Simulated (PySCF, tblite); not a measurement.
# C₆H₁₂Ge₂: geometry, infrared bands and NMR shifts

Wanted: the infrared bands and NMR shifts of C₆H₁₂Ge₂ (`[GeH3][C]1([GeH2][CH]2CC2)C=C1`), by calculation.

Computed with tblite 0.8.0 and PySCF 2.14.0, with density-fitted response routines of our own, on a single molecule in the gas phase. Atoms count from 0, in the outputs and in this text.

## 1. The starting structure

20 atoms, charge 0, multiplicity 1; geometry from: force field or distance geometry start.

Bonds of the start (Å): Ge0–C1 1.94, C1–Ge2 1.93, Ge2–C3 1.91, C3–C4 1.51, C4–C5 1.53, C1–C6 1.49, C6–C7 1.35, C7–C1 1.48, C5–C3 1.51, Ge0–H8 1.54, Ge0–H9 1.54, Ge0–H10 1.56, Ge2–H11 1.56, Ge2–H12 1.56, C3–H13 1.12, C4–H14 1.12, C4–H15 1.10, C5–H16 1.11, C5–H17 1.09, C6–H18 1.08, C7–H19 1.09.

## 2. Relaxing the molecule with GFN2-xTB

The job: settings as JSON, then the geometry in Å.

```
{"job": {"kind": "relax", "xc": "GFN2-xTB", "basis": "xTB"}, "charge": 0, "multiplicity": 1}
Ge    -2.244500    -1.063400     0.790100
C     -1.229700     0.314700    -0.134000
Ge     0.134800    -0.258600    -1.374500
C      1.913100    -0.166900    -0.687800
C      2.326700    -0.916500     0.550200
C      2.060900     0.585900     0.618300
C     -2.108300     1.410800    -0.636400
C     -1.257800     1.709100     0.372200
H     -2.378500    -0.645800     2.265600
H     -1.649800    -2.474300     0.613500
H     -3.665100    -1.054000     0.156000
H      0.089100     0.704700    -2.600000
H     -0.235100    -1.664000    -1.942900
H      2.753100     0.023300    -1.406900
H      3.426100    -1.123000     0.629500
H      1.628500    -1.518700     1.143600
H      2.968000     1.224700     0.665700
H      1.179900     0.828800     1.219400
H     -2.882700     1.678600    -1.336100
H     -0.833800     2.415300     1.091700
```

The run is started by

```console
OMP_NUM_THREADS=1 python probes_run.py task.json out
```

This one command runs all jobs of the session in turn.

Log:

```text
step      E/eV     max force
  0    -615.70473    3.210
  1    -615.99390    2.394
  2    -616.11790    1.315
  3    -616.16704    0.499
  4    -616.20130    0.385
  5    -616.22731    0.549
  6    -616.25548    0.363
  7    -616.26709    0.243
  8    -616.27493    0.207
  9    -616.28300    0.320
 10    -616.29162    0.276
 11    -616.29832    0.171
 12    -616.30358    0.162
 13    -616.30856    0.237
 14    -616.31377    0.228
 15    -616.31803    0.166
 16    -616.32054    0.089
 17    -616.32199    0.101
 18    -616.32340    0.092
 19    -616.32517    0.117
 20    -616.32727    0.107
 21    -616.32949    0.110
 22    -616.33153    0.116
 23    -616.33328    0.103
 24    -616.33484    0.118
 25    -616.33623    0.090
 26    -616.33741    0.096
 27    -616.33833    0.084
 28    -616.33906    0.064
 29    -616.33966    0.067
 30    -616.34018    0.058
 31    -616.34060    0.052
 32    -616.34097    0.053
 33    -616.34134    0.052
 34    -616.34171    0.063
 35    -616.34205    0.049
 36    -616.34233    0.038
 37    -616.34258    0.041
 38    -616.34287    0.047
 39    -616.34320    0.047
 40    -616.34350    0.036
 41    -616.34376    0.037
 42    -616.34404    0.050
 43    -616.34443    0.070
 44    -616.34492    0.078
 45    -616.34543    0.074
 46    -616.34589    0.064
 47    -616.34636    0.061
 48    -616.34693    0.068
 49    -616.34761    0.066
 50    -616.34828    0.083
 51    -616.34890    0.085
 52    -616.34954    0.067
 53    -616.35026    0.077
 54    -616.35101    0.079
 55    -616.35164    0.064
 56    -616.35209    0.056
 57    -616.35248    0.052
 58    -616.35292    0.054
 59    -616.35353    0.074
 60    -616.35439    0.084
 61    -616.35549    0.086
 62    -616.35677    0.087
 63    -616.35803    0.075
 64    -616.35928    0.101
 65    -616.36076    0.132
 66    -616.36257    0.129
 67    -616.36438    0.098
 68    -616.36559    0.094
 69    -616.36649    0.087
 70    -616.36747    0.080
 71    -616.36919    0.067
 72    -616.37009    0.054
 73    -616.37127    0.082
 74    -616.37200    0.086
 75    -616.37273    0.060
 76    -616.37328    0.051
 77    -616.37369    0.042
 78    -616.37399    0.036
 79    -616.37424    0.042
 80    -616.37449    0.035
 81    -616.37478    0.036
 82    -616.37511    0.043
 83    -616.37545    0.041
 84    -616.37588    0.061
 85    -616.37651    0.073
 86    -616.37738    0.073
 87    -616.37833    0.083
 88    -616.37908    0.060
 89    -616.37954    0.050
 90    -616.37990    0.044
 91    -616.38044    0.080
 92    -616.38134    0.121
 93    -616.38261    0.125
 94    -616.38379    0.089
 95    -616.38447    0.058
 96    -616.38502    0.039
 97    -616.38537    0.049
 98    -616.38577    0.048
 99    -616.38608    0.038
100    -616.38646    0.050
101    -616.38690    0.046
102    -616.38755    0.067
103    -616.38832    0.058
104    -616.38913    0.058
105    -616.38978    0.092
106    -616.39040    0.086
107    -616.39107    0.087
108    -616.39237    0.096
109    -616.39341    0.138
110    -616.39482    0.107
111    -616.39664    0.085
112    -616.39852    0.109
113    -616.40060    0.079
114    -616.40174    0.098
115    -616.40248    0.079
116    -616.40309    0.052
117    -616.40352    0.051
118    -616.40421    0.051
119    -616.40531    0.069
120    -616.40611    0.060
121    -616.40661    0.039
122    -616.40700    0.037
123    -616.40737    0.035
124    -616.40773    0.041
125    -616.40811    0.041
126    -616.40846    0.041
127    -616.40875    0.037
128    -616.40900    0.028
129    -616.40924    0.030
130    -616.40949    0.038
131    -616.40975    0.045
132    -616.41003    0.047
133    -616.41034    0.037
134    -616.41064    0.038
135    -616.41093    0.035
136    -616.41122    0.039
137    -616.41150    0.041
138    -616.41172    0.029
139    -616.41185    0.022
140    -616.41194    0.024
141    -616.41202    0.028
142    -616.41210    0.027
143    -616.41217    0.018
144    -616.41223    0.015
145    -616.41227    0.015
146    -616.41231    0.016
147    -616.41234    0.011
148    -616.41237    0.012
149    -616.41239    0.012
150    -616.41243    0.018
151    -616.41248    0.022
152    -616.41255    0.022
153    -616.41265    0.032
154    -616.41278    0.032
155    -616.41291    0.028
156    -616.41302    0.025
157    -616.41310    0.020
158    -616.41316    0.021
159    -616.41322    0.016
160    -616.41327    0.016
161    -616.41332    0.017
162    -616.41338    0.021
163    -616.41344    0.024
164    -616.41350    0.020
165    -616.41356    0.020
166    -616.41365    0.022
167    -616.41376    0.032
168    -616.41393    0.041
169    -616.41414    0.039
170    -616.41435    0.031
171    -616.41456    0.031
172    -616.41479    0.048
173    -616.41503    0.050
174    -616.41523    0.031
175    -616.41535    0.022
176    -616.41541    0.023
177    -616.41547    0.026
178    -616.41553    0.027
179    -616.41560    0.011
180    -616.41563    0.010
```

Along the way: (not every step is listed)

```csv
step,energy from step 0 (eV),largest force (eV/Å)
0,0.0000,3.2103
1,-0.2892,2.3944
2,-0.4132,1.3149
3,-0.4623,0.4988
4,-0.4966,0.3855
5,-0.5226,0.5489
6,-0.5507,0.3632
7,-0.5624,0.2430
8,-0.5702,0.2074
24,-0.6301,0.1179
40,-0.6388,0.0363
56,-0.6474,0.0563
72,-0.6654,0.0544
88,-0.6744,0.0604
104,-0.6844,0.0578
120,-0.7014,0.0603
136,-0.7065,0.0385
152,-0.7078,0.0217
168,-0.7092,0.0409
175,-0.7106,0.0224
176,-0.7107,0.0230
177,-0.7107,0.0263
178,-0.7108,0.0270
179,-0.7109,0.0112
180,-0.7109,0.0100
```

Close pairs (by a distance rule), those that changed most:

| bond | before (Å) | after (Å) | change (Å) |
| --- | --- | --- | --- |
| C6–C7 | 1.353 | 1.292 | -0.061 |
| Ge0–H10 | 1.556 | 1.502 | -0.054 |
| Ge2–C3 | 1.908 | 1.960 | +0.052 |
| Ge2–H12 | 1.560 | 1.512 | -0.049 |
| C1–Ge2 | 1.931 | 1.980 | +0.049 |
| Ge2–H11 | 1.559 | 1.515 | -0.044 |
| Ge0–H9 | 1.541 | 1.498 | -0.043 |
| C4–H14 | 1.121 | 1.080 | -0.041 |

The final coordinates are the input of the step that follows.

## 3. Vibrational analysis with GFN2-xTB

The job: settings as JSON, then the geometry in Å.

```
{"job": {"kind": "ir", "xc": "GFN2-xTB", "basis": "xTB"}, "charge": 0, "multiplicity": 1}
Ge    -1.786527    -0.956890     0.970198
C     -1.309474     0.407002    -0.371003
Ge     0.232245     0.013221    -1.548812
C      1.918213    -0.120913    -0.557560
C      2.033525    -1.090396     0.582403
C      2.000694     0.373479     0.857588
C     -2.413917     1.304176    -0.904549
C     -1.617258     1.859847    -0.052785
H     -0.973053    -0.858259     2.227690
H     -1.603040    -2.352345     0.456225
H     -3.221848    -0.800565     1.382765
H      0.326181     1.107666    -2.592435
H      0.018179    -1.271441    -2.316583
H      2.813215     0.011083    -1.155461
H      2.964913    -1.620708     0.718908
H      1.159929    -1.675046     0.844125
H      2.909316     0.858419     1.184078
H      1.106018     0.780068     1.311122
H     -3.249289     1.340937    -1.559946
H     -1.313172     2.701345     0.520997
```

Log:

```text
mode    cm-1     km/mol
  1      36.6      0.35
  2      69.9      0.16
  3      73.9      0.12
  4     109.4      0.35
  5     136.5      0.29
  6     206.8      1.25
  7     207.9      2.18
  8     226.8      0.06
  9     245.5      0.24
 10     309.0     11.47
 11     323.0      3.58
 12     409.7     23.17
 13     483.6     85.95
 14     509.0     89.98
 15     524.5      7.09
 16     614.7      5.26
 17     648.5     25.28
 18     656.1      0.47
 19     666.0    408.76
 20     762.6    244.47
 21     790.3    124.65
 22     793.7    232.76
 23     809.4     14.55
 24     830.0    140.07
 25     837.3     18.56
 26     853.9    127.99
 27     872.4    111.66
 28     909.4      2.56
 29     918.4      7.14
 30     960.2      0.29
 31     987.8     12.75
 32    1008.9     23.30
 33    1064.8      1.28
 34    1072.6      0.35
 35    1101.3      0.42
 36    1144.6     19.03
 37    1154.4      0.14
 38    1220.8      5.30
 39    1324.5      3.52
 40    1438.8      0.35
 41    1481.9      0.70
 42    1773.3      1.46
 43    1872.7    374.84
 44    1929.7    182.92
 45    1947.7    531.04
 46    2021.9    514.38
 47    2038.1    541.32
 48    3007.4     32.58
 49    3035.2     25.75
 50    3049.3     29.56
 51    3074.3     23.55
 52    3085.8     83.21
 53    3205.5      4.57
 54    3232.1      5.48
```

The strongest bands and the atoms that carry them (share of the mass-weighted mode):

```csv
cm⁻¹,km/mol,atoms
666,408.8,"H12 35 %, H11 28 %, H18 11 %"
763,244.5,"C1 27 %, H10 20 %, H8 15 %, H9 13 %"
794,232.8,"C1 31 %, H9 14 %, H10 12 %"
1873,374.8,"H11 62 %, H12 37 %"
1930,182.9,"H10 39 %, H8 34 %, H9 26 %"
1948,531.0,"H12 60 %, H11 37 %"
2022,514.4,"H8 57 %, H10 40 %"
2038,541.3,"H9 72 %, H10 19 %"
```

## 4. Shielding tensors: PBE0/pcSseg-1

Same as in step 3 but for these lines:

```diff
@@ -1,2 +1,2 @@
-{"job": {"kind": "ir", "xc": "GFN2-xTB", "basis": "xTB"}, "charge": 0, "multiplicity": 1}
+{"job": {"kind": "nmr", "xc": "PBE0", "basis": "pcSseg-1"}, "charge": 0, "multiplicity": 1}
 Ge    -1.786527    -0.956890     0.970198
```

Level: GIAO PBE0/pcSseg-1 NMR shielding, non-relativistic, gas phase.

Log:

```text
coarse grid: 75576 points
cycle   1  E = -4388.3262395914  dE = -2.574e-01  |g| = 1.213e+00  |ddm| = 4.251e+00
cycle   2  E = -4388.2837456080  dE =  4.249e-02  |g| = 1.216e+00  |ddm| = 1.201e+00
cycle   3  E = -4388.4301510250  dE = -1.464e-01  |g| = 1.372e-01  |ddm| = 8.007e-01
cycle   4  E = -4388.4331722491  dE = -3.021e-03  |g| = 5.579e-02  |ddm| = 1.592e-01
cycle   5  E = -4388.4339034435  dE = -7.312e-04  |g| = 1.094e-02  |ddm| = 6.177e-02
cycle   6  E = -4388.4339314483  dE = -2.800e-05  |g| = 3.800e-03  |ddm| = 1.518e-02
cycle   7  E = -4388.4339345389  dE = -3.091e-06  |g| = 1.262e-03  |ddm| = 3.753e-03
final grid: 157792 points
cycle   8  E = -4388.4339574783  dE =  7.621e-07  |g| = 2.298e-03  |ddm| = 4.416e-03
cycle   9  E = -4388.4339540084  dE =  3.470e-06  |g| = 4.377e-03  |ddm| = 5.488e-03
cycle  10  E = -4388.4339587952  dE = -4.787e-06  |g| = 2.282e-04  |ddm| = 3.507e-03
cycle  11  E = -4388.4339588065  dE = -1.133e-08  |g| = 3.239e-05  |ddm| = 2.686e-04
cycle  12  E = -4388.4339588067  dE = -1.855e-10  |g| = 9.378e-06  |ddm| = 3.368e-05
converged SCF energy = -4388.4339588067

GIAO shielding tensors (ppm)
atom      isotropic    diamagn.    paramagn.     s11        s22        s33       span
  0 Ge    1532.709    2754.860   -1222.151   1396.209   1496.936   1704.980    308.771
  1 C      183.693     243.133     -59.440    133.919    155.378    261.781    127.862
  2 Ge    1422.407    2752.663   -1330.256   1311.908   1417.855   1537.458    225.550
  3 C      190.332     255.053     -64.721    161.175    177.623    232.197     71.022
  4 C      182.568     253.318     -70.751    153.202    174.849    219.652     66.449
  5 C      183.093     251.696     -68.602    154.863    175.764    218.654     63.791
  6 C       60.047     258.443    -198.396    -91.904     95.857    176.188    268.092
  7 C       61.069     250.415    -189.346    -89.693     97.206    175.693    265.386
  8 H       28.192      29.331      -1.139     21.048     25.642     37.885     16.837
  9 H       27.899      29.145      -1.246     21.222     24.075     38.399     17.177
 10 H       28.618      29.479      -0.861     21.786     23.030     41.038     19.252
 11 H       27.997      29.748      -1.751     21.404     22.891     39.696     18.291
 12 H       27.241      29.373      -2.132     21.281     22.238     38.203     16.922
 13 H       31.751      31.620       0.130     23.508     27.489     44.255     20.747
 14 H       30.948      30.131       0.816     24.505     26.103     42.236     17.731
 15 H       31.400      32.421      -1.021     23.531     30.317     40.351     16.820
 16 H       30.973      30.290       0.682     24.468     26.165     42.285     17.817
 17 H       31.020      33.094      -2.075     23.635     30.153     39.271     15.636
 18 H       24.072      33.746      -9.674     21.459     25.035     25.723      4.264
 19 H       24.144      31.685      -7.541     21.442     24.667     26.324      4.882
```

It took 2.3 min on 1 thread of Arm Neoverse N1, shared host; peak memory 1.1 GiB.

Shifts follow as δ = σ(reference) − σ, with reference shieldings (ppm) from runs at the same level and on the same kind of geometry: 1H TMS 31.72, 13C TMS 186.9, 73Ge GeMe4 1331. The references are single molecules in the gas phase. Atoms listed in one row are averaged.

```
      atoms                               environment  σ (ppm)  δ (ppm)
     C6, C7                                 alkene CH     60.6    126.4
     C4, C5                three-membered-ring carbon    182.8      4.1
         C1                three-membered-ring carbon    183.7      3.2
         C3                three-membered-ring carbon    190.3     -3.4
   H18, H19                  hydrogen on an alkene CH    24.11     7.61
   H11, H12     hydrogen on a germanium bonded to 2 C    27.62     4.10
H8, H9, H10       hydrogen on a germanium bonded to C    28.24     3.48
   H14, H16  hydrogen on a three-membered-ring carbon    30.96     0.76
   H15, H17  hydrogen on a three-membered-ring carbon    31.21     0.51
        H13  hydrogen on a three-membered-ring carbon    31.75    -0.03
        Ge2              germanium bonded to 2 C, 2 H     1422      -91
        Ge0                germanium bonded to C, 3 H     1533     -202
```

Charges from the same density, by scheme (e):

```
 atoms  Mulliken    IAO  Hirshfeld  ESP fit
   Ge0      0.34   0.43       0.27     0.10
    C1     -0.85  -0.43      -0.15     0.16
   Ge2      0.68   0.60       0.31     0.16
    C3     -0.55  -0.38      -0.13    -0.21
C4, C5     -0.20  -0.28      -0.09    -0.28
C6, C7      0.01  -0.14      -0.04    -0.26
```

Mayer bond orders: Ge0–C1 0.81, C1–Ge2 0.79, Ge2–C3 0.87, C3–C4 0.93, C4–C5 0.98, C1–C6 0.91, C6–C7 1.72, C7–C1 0.90, C5–C3 0.93.

Ring of atoms C1, C6, C7: NICS(0) -26.7, NICS(1) -3.6, NICS(1)zz -8.8 ppm (means of both faces).

Ring of atoms C3, C4, C5: NICS(0) -44.9, NICS(1) -8.4, NICS(1)zz -26.0 ppm (means of both faces).

In rings of three or four atoms NICS is ruled by the nearby σ bonds, so it says little on aromaticity.

The fields below are evaluated on a grid from the run's orbitals.

Frontier orbitals at PBE0/pcSseg-1, with the share of their density that lies nearest to each atom:

| orbital | energy (eV) | lies on |
| --- | --- | --- |
| HOMO | -6.45 | C1, C6, C7 about 20 % each; Ge0, Ge2 about 10 % each |
| LUMO | -0.51 | C6, C7 about 31 % each; H18, H19 about 11 % each |

ELF in a plane through or near 8 of the atoms.

Values, 10 rows by 14 columns:
```
0.00 0.00 0.00 0.00 0.00 0.00 0.00 0.00 0.00 0.00 0.00 0.00 0.00 0.00
0.00 0.00 0.00 0.00 0.00 0.00 0.06 0.35 0.03 0.00 0.00 0.00 0.00 0.00
0.00 0.00 0.00 0.00 0.01 0.01 0.84 1.00 0.76 0.01 0.02 0.00 0.00 0.00
0.00 0.00 0.00 0.94 0.99 0.37 0.35 0.55 0.12 0.37 0.68 0.96 0.11 0.00
0.00 0.00 0.00 0.15 0.71 0.64 0.52 0.25 0.79 0.86 0.58 0.97 0.17 0.00
0.00 0.00 0.41 0.84 0.46 0.61 0.05 0.30 0.69 0.61 0.21 0.07 0.00 0.00
0.00 0.00 0.80 0.99 0.58 0.99 0.15 0.25 0.54 0.17 0.78 0.31 0.00 0.00
0.00 0.00 0.00 0.02 0.04 0.39 0.02 0.54 0.17 0.71 1.00 0.97 0.00 0.00
0.00 0.00 0.00 0.00 0.00 0.00 0.02 0.12 0.08 0.14 0.68 0.11 0.00 0.00
0.00 0.00 0.00 0.00 0.00 0.00 0.00 0.00 0.00 0.00 0.00 0.00 0.00 0.00
```
The map spans 12.4 Å across and 10.6 Å up, centred on the molecule. Atoms in the plane (x, y in Å): Ge0 (1.4, -1.7), C1 (1.4, 0.2), C3 (-1.8, 0.8), C4 (-2.3, -0.7), H10 (2.8, -2.3), H13 (-2.6, 1.5), H14 (-3.3, -0.9), H18 (3.6, 1.3).

log10 of the density (e/Å³) in the same plane.

Values, 10 rows by 14 columns:
```
-4.0 -4.0 -4.0 -4.0 -4.0 -4.0 -4.0 -4.0 -4.0 -4.0 -4.0 -4.0 -4.0 -4.0
-4.0 -4.0 -4.0 -4.0 -4.0 -3.5 -2.6 -2.3 -2.7 -3.6 -4.0 -4.0 -4.0 -4.0
-4.0 -4.0 -4.0 -3.1 -2.6 -2.4 -1.4 -0.8 -1.5 -2.4 -2.5 -2.9 -3.9 -4.0
-4.0 -4.0 -3.0 -1.4 -0.5 -0.8 -0.7 -0.4 -1.1 -1.0 -0.7 -0.9 -2.4 -4.0
-4.0 -4.0 -2.8 -1.3  0.0  1.5 -0.3 -0.2  0.0  0.1  0.2 -0.4 -2.2 -3.9
-4.0 -3.7 -1.8 -0.6  0.1  0.0 -1.2 -0.8  0.1 -0.3 -1.0 -1.8 -3.0 -4.0
-4.0 -3.6 -1.7 -0.5 -0.2  0.1 -1.2 -0.8  1.0  0.0 -0.9 -1.9 -3.3 -4.0
-4.0 -4.0 -3.2 -2.4 -2.0 -1.7 -1.8 -0.8 -0.3 -0.3 -0.3 -1.5 -3.2 -4.0
-4.0 -4.0 -4.0 -4.0 -3.7 -3.4 -2.6 -1.9 -1.7 -1.7 -1.8 -2.5 -3.8 -4.0
-4.0 -4.0 -4.0 -4.0 -4.0 -4.0 -4.0 -3.4 -3.3 -3.3 -3.5 -4.0 -4.0 -4.0
```
The map spans 12.4 Å across and 10.6 Å up, centred on the molecule. Atoms in the plane (x, y in Å): Ge0 (1.4, -1.7), C1 (1.4, 0.2), C3 (-1.8, 0.8), C4 (-2.3, -0.7), H10 (2.8, -2.3), H13 (-2.6, 1.5), H14 (-3.3, -0.9), H18 (3.6, 1.3).

On the surface of density 0.002 e/bohr³ the electrostatic potential runs from -0.46 V near C4 to 1.31 V near H19.

## 5. Results

```
                                                               quantity                                    value
                              strongest single infrared mode (GFN2-xTB)                    2038 cm⁻¹, 541 km/mol
                                           zero-point energy (GFN2-xTB)                            88.7 kcal/mol
13C shifts against TMS (PBE0/pcSseg-1, means over atoms taken as alike)                126.4, 4.1, 3.2, -3.4 ppm
 1H shifts against TMS (PBE0/pcSseg-1, means over atoms taken as alike)  7.61, 4.10, 3.48, 0.76, 0.51, -0.03 ppm
                              73Ge shifts against GeMe4 (PBE0/pcSseg-1)                            -91, -202 ppm
                                  surface potential, least and greatest                       -0.46 V and 1.31 V
```

What this shows: The optimisation took 180 steps and gained 0.711 eV; among the close pairs (by a distance rule), C6–C7 changed most, from 1.353 to 1.292 Å. All 54 modes are real, so the xTB geometry is a minimum. The strongest single mode, at 2038 cm⁻¹, moves mainly H9. GFN2-xTB is a fitted tight-binding method: band positions and strengths are rough. Its intensities can rank the bands wrongly. C6, C7 (mean) (alkene CH) lies farthest downfield among carbon, at 126.4 ppm; as expected for a trigonal carbon in a double bond. H18, H19 (mean) (hydrogen on an alkene CH) lies farthest downfield among hydrogen, at 7.61 ppm; attached to an sp2 carbon and in the plane of the double bond. At PBE0/pcSseg-1: The largest span, 309 ppm, is at Ge0, where the paramagnetic term is -1222 ppm. By nearest atom (PBE0/pcSseg-1), the HOMO sits on C1, C6, C7 about 20 % each; Ge0, Ge2 about 10 % each and the LUMO on C6, C7 about 31 % each; H18, H19 about 11 % each. Spin-orbit coupling is left out, which matters for shieldings and couplings at and beside the heavy atoms.
